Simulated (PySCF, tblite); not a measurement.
# C₂H₁₀OSi₂: bond homolysis, EPR parameters, part 4 of 4

tblite 0.8.0 and PySCF 2.14.0. Atoms count from 0. Earlier steps stand in the parts before.

## 29. Single point (C₂H₁₀OSi₂): M06/6-31+G*

Geometry: PBE0-D3(BJ)/def2-SVP.

The job: settings as JSON, then the geometry in Å.

```
{"job": {"kind": "sp", "xc": "M06", "basis": "6-31+G*", "grid": 4, "scf": {"diis_space": 4}}, "charge": 0, "multiplicity": 1}
C     -1.862191    -0.991198    -0.091596
Si    -1.665452     0.857364     0.121658
O     -0.069379     1.288770     0.167002
Si     1.562497     1.038327     0.066589
C      1.958633    -0.783997    -0.089256
H     -2.931175    -1.258085    -0.104005
H     -1.384795    -1.541088     0.734215
H     -1.416306    -1.334326    -1.038068
H     -2.310411     1.293537     1.397099
H     -2.325724     1.571150    -1.013434
H      2.202197     1.597497     1.295633
H      2.092068     1.774708    -1.121623
H      1.581388    -1.348402     0.777589
H      3.049405    -0.930777    -0.141271
H      1.514623    -1.213766    -1.000509
```

Standard output:

```text
final grid: 300392 points
cycle   1  E = -736.2227352623  dE =  1.689e-01  |g| = 8.668e-01  |ddm| = 3.287e+00
cycle   2  E = -735.9617058879  dE =  2.610e-01  |g| = 1.410e+00  |ddm| = 1.916e+00
cycle   3  E = -736.3681638972  dE = -4.065e-01  |g| = 1.537e-01  |ddm| = 1.368e+00
cycle   4  E = -736.3730272292  dE = -4.863e-03  |g| = 5.354e-02  |ddm| = 1.805e-01
cycle   5  E = -736.3737561393  dE = -7.289e-04  |g| = 7.054e-03  |ddm| = 6.191e-02
cycle   6  E = -736.3737707677  dE = -1.463e-05  |g| = 1.361e-03  |ddm| = 1.742e-02
cycle   7  E = -736.3737713661  dE = -5.984e-07  |g| = 2.954e-04  |ddm| = 2.570e-03
cycle   8  E = -736.3737713778  dE = -1.166e-08  |g| = 2.713e-04  |ddm| = 8.604e-04
cycle   9  E = -736.3737713913  dE = -1.358e-08  |g| = 7.454e-05  |ddm| = 2.688e-04
cycle  10  E = -736.3737713924  dE = -1.070e-09  |g| = 1.809e-05  |ddm| = 9.837e-05
converged SCF energy = -736.3737713924
```

Run time: 35 s. Hardware: 1 thread of AMD EPYC 7R43, shared host.

## 30. Single point (C2H9OSi2 radical, [CH2][SiH2]O[SiH2]C): M06/6-31+G*

Geometry: PBE0-D3(BJ)/def2-SVP.

The job: settings as JSON, then the geometry in Å.

```
{"job": {"kind": "sp", "xc": "M06", "basis": "6-31+G*", "grid": 4, "scf": {"diis_space": 4}}, "charge": 0, "multiplicity": 2}
C     -1.963466    -0.622535     0.056174
Si    -1.412085     1.143181     0.055414
O      0.180460     1.263436    -0.395639
Si     1.716819     0.798579     0.039551
C      1.940732    -1.041612    -0.202242
H     -2.636792    -1.037850     0.814573
H     -1.672614    -1.327003    -0.732158
H     -1.612715     1.712675     1.424187
H     -2.200392     1.947532    -0.925914
H      1.957883     1.157656     1.473200
H      2.671584     1.559953    -0.817313
H      1.246553    -1.608527     0.437662
H      2.968317    -1.345190     0.053960
H      1.751223    -1.323934    -1.249436
```

Standard output:

```text
final grid: 284688 points
cycle   1  E = -735.5649886908  dE =  1.615e-01  |g| = 5.898e-01  |ddm| = 2.318e+00
cycle   2  E = -735.2716593490  dE =  2.933e-01  |g| = 1.022e+00  |ddm| = 1.359e+00
cycle   3  E = -735.7007339955  dE = -4.291e-01  |g| = 1.022e-01  |ddm| = 1.013e+00
cycle   4  E = -735.7049853182  dE = -4.251e-03  |g| = 4.513e-02  |ddm| = 1.473e-01
cycle   5  E = -735.7060922978  dE = -1.107e-03  |g| = 6.245e-03  |ddm| = 4.789e-02
cycle   6  E = -735.7061170587  dE = -2.476e-05  |g| = 3.188e-03  |ddm| = 1.546e-02
cycle   7  E = -735.7061240195  dE = -6.961e-06  |g| = 1.500e-03  |ddm| = 5.876e-03
cycle   8  E = -735.7061240895  dE = -7.004e-08  |g| = 1.739e-03  |ddm| = 2.493e-03
cycle   9  E = -735.7061252528  dE = -1.163e-06  |g| = 4.811e-04  |ddm| = 1.637e-03
cycle  10  E = -735.7061253463  dE = -9.349e-08  |g| = 2.408e-04  |ddm| = 7.548e-04
cycle  11  E = -735.7061253819  dE = -3.560e-08  |g| = 8.505e-05  |ddm| = 3.338e-04
cycle  12  E = -735.7061253859  dE = -3.961e-09  |g| = 3.681e-05  |ddm| = 1.268e-04
converged SCF energy = -735.7061253859
```

Wall time 63 s (1 thread of AMD EPYC 7R43, shared host).

## 31. Single point (H radical): M06/6-31+G*

Geometry: atom.

The job: settings as JSON, then the geometry in Å.

```
{"job": {"kind": "sp", "xc": "M06", "basis": "6-31+G*", "grid": 4, "scf": {"diis_space": 4}}, "charge": 0, "multiplicity": 2}
H      0.000000     0.000000     0.000000
```

Standard output:

```text
final grid: 15712 points
cycle   1  E = -0.4957649482  dE = -7.480e-02  |g| = 4.782e-02  |ddm| = 4.890e-01
cycle   2  E = -0.4979675728  dE = -2.203e-03  |g| = 4.111e-05  |ddm| = 9.071e-02
cycle   3  E = -0.4979675745  dE = -1.652e-09  |g| = 4.750e-07  |ddm| = 7.682e-05
converged SCF energy = -0.4979675745
```

It took 0.17 s on 1 thread of AMD EPYC 7R43, shared host.

## 32. Single point (CH5Si radical): M06/6-31+G*

Geometry: PBE0-D3(BJ)/def2-SVP.

The job: settings as JSON, then the geometry in Å.

```
{"job": {"kind": "sp", "xc": "M06", "basis": "6-31+G*", "grid": 4, "scf": {"diis_space": 4}}, "charge": 0, "multiplicity": 2}
C     -1.882658    -1.008717    -0.098026
Si    -1.680207     0.852760     0.105746
H     -2.949996    -1.285611    -0.110542
H     -1.399512    -1.548312     0.730222
H     -1.429827    -1.350612    -1.040675
H     -2.260038     1.338546     1.398856
H     -2.289324     1.607583    -1.035993
```

Standard output:

```text
final grid: 136072 points
cycle   1  E = -330.4571640348  dE = -1.292e-01  |g| = 2.151e-01  |ddm| = 1.498e+00
cycle   2  E = -330.4482057790  dE =  8.958e-03  |g| = 2.468e-01  |ddm| = 4.210e-01
cycle   3  E = -330.4820822801  dE = -3.388e-02  |g| = 1.431e-02  |ddm| = 2.248e-01
cycle   4  E = -330.4822323345  dE = -1.501e-04  |g| = 3.029e-03  |ddm| = 2.691e-02
cycle   5  E = -330.4822398394  dE = -7.505e-06  |g| = 9.138e-04  |ddm| = 9.748e-03
cycle   6  E = -330.4822404688  dE = -6.295e-07  |g| = 3.108e-04  |ddm| = 1.821e-03
cycle   7  E = -330.4822405556  dE = -8.673e-08  |g| = 6.337e-05  |ddm| = 6.830e-04
cycle   8  E = -330.4822405585  dE = -2.915e-09  |g| = 5.624e-05  |ddm| = 1.496e-04
converged SCF energy = -330.4822405585
```

Run time: 7.3 s. Hardware: 1 thread of AMD EPYC 7R43, shared host.

## 33. Single point (CH₅OSi radical): M06/6-31+G*

Geometry: PBE0-D3(BJ)/def2-SVP.

The job: settings as JSON, then the geometry in Å.

```
{"job": {"kind": "sp", "xc": "M06", "basis": "6-31+G*", "grid": 4, "scf": {"diis_space": 4}}, "charge": 0, "multiplicity": 2}
O     -0.043763     1.196327     0.148632
Si     1.631306     1.071400     0.059003
C      1.916093    -0.779021    -0.091298
H      2.281932     1.611196     1.291533
H      2.167301     1.788955    -1.137589
H      1.511220    -1.309324     0.782392
H      3.001022    -0.963594    -0.145171
H      1.445137    -1.174439    -1.002485
```

Standard output:

```text
final grid: 164328 points
cycle   1  E = -405.3374399501  dE =  2.404e-01  |g| = 7.307e-01  |ddm| = 1.653e+00
cycle   2  E = -400.3058787404  dE =  5.032e+00  |g| = 2.243e+00  |ddm| = 2.640e+01
cycle   3  E = -405.6414897944  dE = -5.336e+00  |g| = 1.797e-01  |ddm| = 2.636e+01
cycle   4  E = -405.6635652185  dE = -2.208e-02  |g| = 1.855e-01  |ddm| = 4.325e-01
cycle   5  E = -405.6799584987  dE = -1.639e-02  |g| = 6.926e-02  |ddm| = 1.470e-01
cycle   6  E = -405.6832371072  dE = -3.279e-03  |g| = 2.946e-02  |ddm| = 1.115e-01
cycle   7  E = -405.6839099842  dE = -6.729e-04  |g| = 5.309e-03  |ddm| = 5.580e-02
cycle   8  E = -405.6839332082  dE = -2.322e-05  |g| = 3.875e-03  |ddm| = 1.027e-02
cycle   9  E = -405.6839438851  dE = -1.068e-05  |g| = 1.106e-03  |ddm| = 5.743e-03
cycle  10  E = -405.6839454682  dE = -1.583e-06  |g| = 9.039e-04  |ddm| = 3.525e-03
cycle  11  E = -405.6839461509  dE = -6.827e-07  |g| = 4.516e-04  |ddm| = 1.392e-03
cycle  12  E = -405.6839466618  dE = -5.109e-07  |g| = 3.135e-04  |ddm| = 9.293e-04
cycle  13  E = -405.6839473716  dE = -7.098e-07  |g| = 3.032e-04  |ddm| = 1.332e-03
cycle  14  E = -405.6839475768  dE = -2.052e-07  |g| = 3.037e-04  |ddm| = 3.797e-04
cycle  15  E = -405.6839469825  dE =  5.943e-07  |g| = 3.007e-04  |ddm| = 1.110e-03
cycle  16  E = -405.6839440233  dE =  2.959e-06  |g| = 2.842e-04  |ddm| = 5.983e-03
cycle  17  E = -405.6839420773  dE =  1.946e-06  |g| = 2.751e-04  |ddm| = 4.519e-03
cycle  18  E = -405.6839382495  dE =  3.828e-06  |g| = 2.495e-04  |ddm| = 1.144e-02
cycle  19  E = -405.6839367941  dE =  1.455e-06  |g| = 1.433e-04  |ddm| = 6.589e-03
cycle  20  E = -405.6839362705  dE =  5.236e-07  |g| = 1.173e-04  |ddm| = 3.298e-03
cycle  21  E = -405.6839359511  dE =  3.194e-07  |g| = 1.021e-04  |ddm| = 2.598e-03
cycle  22  E = -405.6839359690  dE = -1.787e-08  |g| = 8.228e-05  |ddm| = 1.768e-04
cycle  23  E = -405.6839358905  dE =  7.851e-08  |g| = 7.168e-05  |ddm| = 7.734e-04
cycle  24  E = -405.6839359153  dE = -2.483e-08  |g| = 6.002e-05  |ddm| = 2.410e-04
cycle  25  E = -405.6839359460  dE = -3.069e-08  |g| = 6.069e-05  |ddm| = 2.917e-04
cycle  26  E = -405.6839359503  dE = -4.305e-09  |g| = 6.064e-05  |ddm| = 4.050e-05
converged SCF energy = -405.6839359503
```

It took 32 s on 1 thread of AMD EPYC 7R43, shared host.

## 34. Single point (CH3 radical): M06/6-31+G*

Geometry: PBE0-D3(BJ)/def2-SVP.

The job: settings as JSON, then the geometry in Å.

```
{"job": {"kind": "sp", "xc": "M06", "basis": "6-31+G*", "grid": 4, "scf": {"diis_space": 4}}, "charge": 0, "multiplicity": 2}
C     -1.893482    -1.278837    -0.136479
H     -2.975366    -1.147529    -0.100639
H     -1.335969    -1.462284     0.782523
H     -1.369085    -1.226451    -1.091047
```

Standard output:

```text
final grid: 75736 points
cycle   1  E = -39.7895130401  dE = -1.745e-01  |g| = 1.143e-01  |ddm| = 9.927e-01
cycle   2  E = -39.7924591827  dE = -2.946e-03  |g| = 9.276e-02  |ddm| = 1.583e-01
cycle   3  E = -39.7975129264  dE = -5.054e-03  |g| = 1.588e-02  |ddm| = 8.543e-02
cycle   4  E = -39.7977176712  dE = -2.047e-04  |g| = 1.822e-03  |ddm| = 1.819e-02
cycle   5  E = -39.7977221844  dE = -4.513e-06  |g| = 3.040e-04  |ddm| = 3.540e-03
cycle   6  E = -39.7977223089  dE = -1.245e-07  |g| = 5.103e-05  |ddm| = 6.281e-04
cycle   7  E = -39.7977223121  dE = -3.178e-09  |g| = 8.475e-06  |ddm| = 1.080e-04
converged SCF energy = -39.7977223121
```

Run time: 2.1 s. Hardware: 1 thread of AMD EPYC 7R43, shared host.

## 35. Single point (CH7OSi2 radical): M06/6-31+G*

Geometry: PBE0-D3(BJ)/def2-SVP.

The job: settings as JSON, then the geometry in Å.

```
{"job": {"kind": "sp", "xc": "M06", "basis": "6-31+G*", "grid": 4, "scf": {"diis_space": 4}}, "charge": 0, "multiplicity": 2}
Si    -1.872166     1.060705     0.134247
O     -0.275039     0.663773     0.026118
Si     1.374764     0.847888     0.034107
C      2.179841    -0.829541    -0.083663
H     -2.152050     1.737640     1.445337
H     -2.257112     1.968765    -0.997885
H      1.781585     1.539227     1.296945
H      1.770689     1.705111    -1.125821
H      1.901634    -1.459298     0.775074
H      3.276792    -0.730317    -0.097034
H      1.870285    -1.346682    -1.004630
```

Standard output:

```text
final grid: 224664 points
cycle   1  E = -696.2902892013  dE =  1.481e-01  |g| = 5.844e-01  |ddm| = 2.102e+00
cycle   2  E = -695.9371475849  dE =  3.531e-01  |g| = 1.075e+00  |ddm| = 2.186e+00
cycle   3  E = -696.4209583457  dE = -4.838e-01  |g| = 9.636e-02  |ddm| = 1.612e+00
cycle   4  E = -696.4245443831  dE = -3.586e-03  |g| = 4.599e-02  |ddm| = 2.662e-01
cycle   5  E = -696.4256597075  dE = -1.115e-03  |g| = 5.801e-03  |ddm| = 9.766e-02
cycle   6  E = -696.4256797699  dE = -2.006e-05  |g| = 2.247e-03  |ddm| = 1.913e-02
cycle   7  E = -696.4256833351  dE = -3.565e-06  |g| = 6.328e-04  |ddm| = 1.197e-02
cycle   8  E = -696.4256832047  dE =  1.303e-07  |g| = 9.724e-04  |ddm| = 3.595e-03
cycle   9  E = -696.4256835794  dE = -3.747e-07  |g| = 1.138e-04  |ddm| = 1.048e-03
cycle  10  E = -696.4256835850  dE = -5.573e-09  |g| = 6.922e-05  |ddm| = 3.023e-04
converged SCF energy = -696.4256835850
```

Run time: 27 s. Hardware: 1 thread of AMD EPYC 7R43, shared host.

## 36. Single point (C₂H₉OSi₂ radical, C[SiH]O[SiH2]C): M06/6-31+G*

Geometry: PBE0-D3(BJ)/def2-SVP.

The job: settings as JSON, then the geometry in Å.

```
{"job": {"kind": "sp", "xc": "M06", "basis": "6-31+G*", "grid": 4, "scf": {"diis_space": 4}}, "charge": 0, "multiplicity": 2}
C     -2.060305    -0.765775    -0.225538
Si    -1.459654     0.937335     0.295620
O      0.095329     1.179929    -0.245538
Si     1.704702     0.855916     0.015492
C      2.026989    -0.984693    -0.061671
H     -3.118755    -0.900947     0.046435
H     -1.476365    -1.566104     0.253977
H     -1.965155    -0.877623    -1.318908
H     -2.319847     2.004320    -0.315639
H      2.108803     1.387474     1.354490
H      2.479317     1.566431    -1.043255
H      1.479981    -1.513957     0.734399
H      3.100489    -1.196424     0.067145
H      1.709960    -1.399010    -1.031235
```

Standard output:

```text
final grid: 284688 points
cycle   1  E = -735.5624378067  dE =  2.274e-01  |g| = 6.159e-01  |ddm| = 2.380e+00
cycle   2  E = -735.1959674909  dE =  3.665e-01  |g| = 1.104e+00  |ddm| = 1.615e+00
cycle   3  E = -735.7102084901  dE = -5.142e-01  |g| = 1.346e-01  |ddm| = 1.185e+00
cycle   4  E = -735.7179061418  dE = -7.698e-03  |g| = 4.793e-02  |ddm| = 1.972e-01
cycle   5  E = -735.7191378665  dE = -1.232e-03  |g| = 6.663e-03  |ddm| = 8.497e-02
cycle   6  E = -735.7191653084  dE = -2.744e-05  |g| = 2.521e-03  |ddm| = 1.716e-02
cycle   7  E = -735.7191698425  dE = -4.534e-06  |g| = 8.499e-04  |ddm| = 7.730e-03
cycle   8  E = -735.7191697950  dE =  4.746e-08  |g| = 1.069e-03  |ddm| = 2.487e-03
cycle   9  E = -735.7191702724  dE = -4.774e-07  |g| = 2.374e-04  |ddm| = 1.072e-03
cycle  10  E = -735.7191702974  dE = -2.497e-08  |g| = 8.691e-05  |ddm| = 3.541e-04
cycle  11  E = -735.7191703023  dE = -4.924e-09  |g| = 3.971e-05  |ddm| = 2.001e-04
converged SCF energy = -735.7191703023
```

It took 55 s on 1 thread of AMD EPYC 7R43, shared host.

## 37. Bond homolysis: M06/6-31+G*

This step combines the energies above: geometries from PBE0-D3(BJ)/def2-SVP, zero-point and thermal terms from GFN2-xTB.

The job: settings as JSON, then the geometry in Å.

```
{"job": {"kind": "bd", "cap": 8, "geom": {"xc": "PBE0", "basis": "def2-SVP", "d3": "d3bj", "grid": 1}, "level": {"xc": "M06", "basis": "6-31+G*", "grid": 4, "scf": {"diis_space": 4}}}, "charge": 0, "multiplicity": 1}
C     -1.862191    -0.991198    -0.091596
Si    -1.665452     0.857364     0.121658
O     -0.069379     1.288770     0.167002
Si     1.562497     1.038327     0.066589
C      1.958633    -0.783997    -0.089256
H     -2.931175    -1.258085    -0.104005
H     -1.384795    -1.541088     0.734215
H     -1.416306    -1.334326    -1.038068
H     -2.310411     1.293537     1.397099
H     -2.325724     1.571150    -1.013434
H      2.202197     1.597497     1.295633
H      2.092068     1.774708    -1.121623
H      1.581388    -1.348402     0.777589
H      3.049405    -0.930777    -0.141271
H      1.514623    -1.213766    -1.000509
```

Output (the driver's rows laid out field by field):

```text
homolysis bond by bond, M06/6-31+G* // PBE0-D3(BJ)/def2-SVP

row 1
  atoms                   0 5
  elements                C H
  length                  1.1019
  fragments               formula C2H9OSi2, charge 0, multiplicity 2, smiles [CH2][SiH2]O[SiH2]C, kept yes, pieces 1, point_group C1, largest_spin C 1.037; formula H, charge 0, multiplicity 2, smiles [H], kept yes, pieces 1
  electronic              445.49
  zero_kelvin             408.42
  enthalpy                414.7
  free_energy             378.55

row 2
  atoms                   1 2
  elements                Si O
  length                  1.654
  fragments               formula CH5Si, charge 0, multiplicity 2, smiles C[SiH2], kept yes, pieces 1, point_group Cs, largest_spin Si 0.959; formula CH5OSi, charge 0, multiplicity 2, smiles C[SiH2][O], kept yes, pieces 1, point_group Cs, largest_spin O 0.967
  electronic              545.04
  zero_kelvin             530.72
  enthalpy                532.99
  free_energy             480.3

row 3
  atoms                   0 1
  elements                C Si
  length                  1.8712
  fragments               formula CH3, charge 0, multiplicity 2, smiles [CH3], kept yes, pieces 1, point_group D3h, largest_spin C 1.107; formula CH7OSi2, charge 0, multiplicity 2, smiles C[SiH2]O[SiH2], kept yes, pieces 1, point_group C1, largest_spin Si 0.869
  electronic              394.78
  zero_kelvin             372.2
  enthalpy                377.98
  free_energy             329.85

row 4
  atoms                   1 8
  elements                Si H
  length                  1.4943
  fragments               formula C2H9OSi2, charge 0, multiplicity 2, smiles C[SiH]O[SiH2]C, kept yes, pieces 1, point_group C1, largest_spin Si 0.827; formula H, charge 0, multiplicity 2, smiles [H], kept yes, pieces 1
  electronic              411.24
  zero_kelvin             389.2
  enthalpy                394.45
  free_energy             360.73
```

Run time: 3.7 min. Hardware: 1 thread of AMD EPYC 7R43, shared host.

Dissociation energies (kJ/mol, gas phase, 298 K for the thermal columns):

```csv
bond,fragments,electronic,enthalpy,free energy
C0–H5,[CH2][SiH2]O[SiH2]C + [H],445.5,414.7,378.6
Si1–O2,C[SiH2] + C[SiH2][O],545.0,533.0,480.3
C0–Si1,[CH3] + C[SiH2]O[SiH2],394.8,378.0,329.9
Si1–H8,C[SiH]O[SiH2]C + [H],411.2,394.4,360.7
```

## 38. What came out

The summary covers parts 1 to 4.

```
                                     quantity                  value
    strongest single infrared mode (GFN2-xTB)  2231 cm⁻¹, 911 km/mol
                 zero-point energy (GFN2-xTB)          69.0 kcal/mol
         rotational constants (main isotopes)   4.98, 1.74, 1.35 GHz
 bond enthalpy (ΔH), C0–H5 (M06-2X/def2-TZVP)           417.6 kJ/mol
bond enthalpy (ΔH), Si1–O2 (M06-2X/def2-TZVP)           550.0 kJ/mol
bond enthalpy (ΔH), C0–Si1 (M06-2X/def2-TZVP)           382.5 kJ/mol
bond enthalpy (ΔH), Si1–H8 (M06-2X/def2-TZVP)           384.2 kJ/mol
      bond enthalpy (ΔH), C0–H5 (M06/6-31+G*)           414.7 kJ/mol
     bond enthalpy (ΔH), Si1–O2 (M06/6-31+G*)           533.0 kJ/mol
```

In words: The lowest mode is imaginary (21i cm⁻¹), so the xTB geometry is not a minimum. The strongest single mode, at 2231 cm⁻¹, has its largest shares on H9, H8, H11 and H10 (the list is cut at 4 atoms). GFN2-xTB is a fitted tight-binding method: band positions and strengths are rough. Its intensities can rank the bands wrongly. The optimisation took 7 steps and gained 0.165 eV; among the close pairs (by a distance rule), O2–Si3 changed most, from 1.622 to 1.654 Å (PBE0/def2-SVP). No frequency check was run at this level, so the end point may be a saddle. At M06-2X/def2-TZVP the bond enthalpy (ΔH) runs from 382.5 kJ/mol (C0–Si1) to 550.0 kJ/mol (Si1–O2). At M06/6-31+G* the bond enthalpy (ΔH) runs from 378.0 kJ/mol (C0–Si1) to 533.0 kJ/mol (Si1–O2).
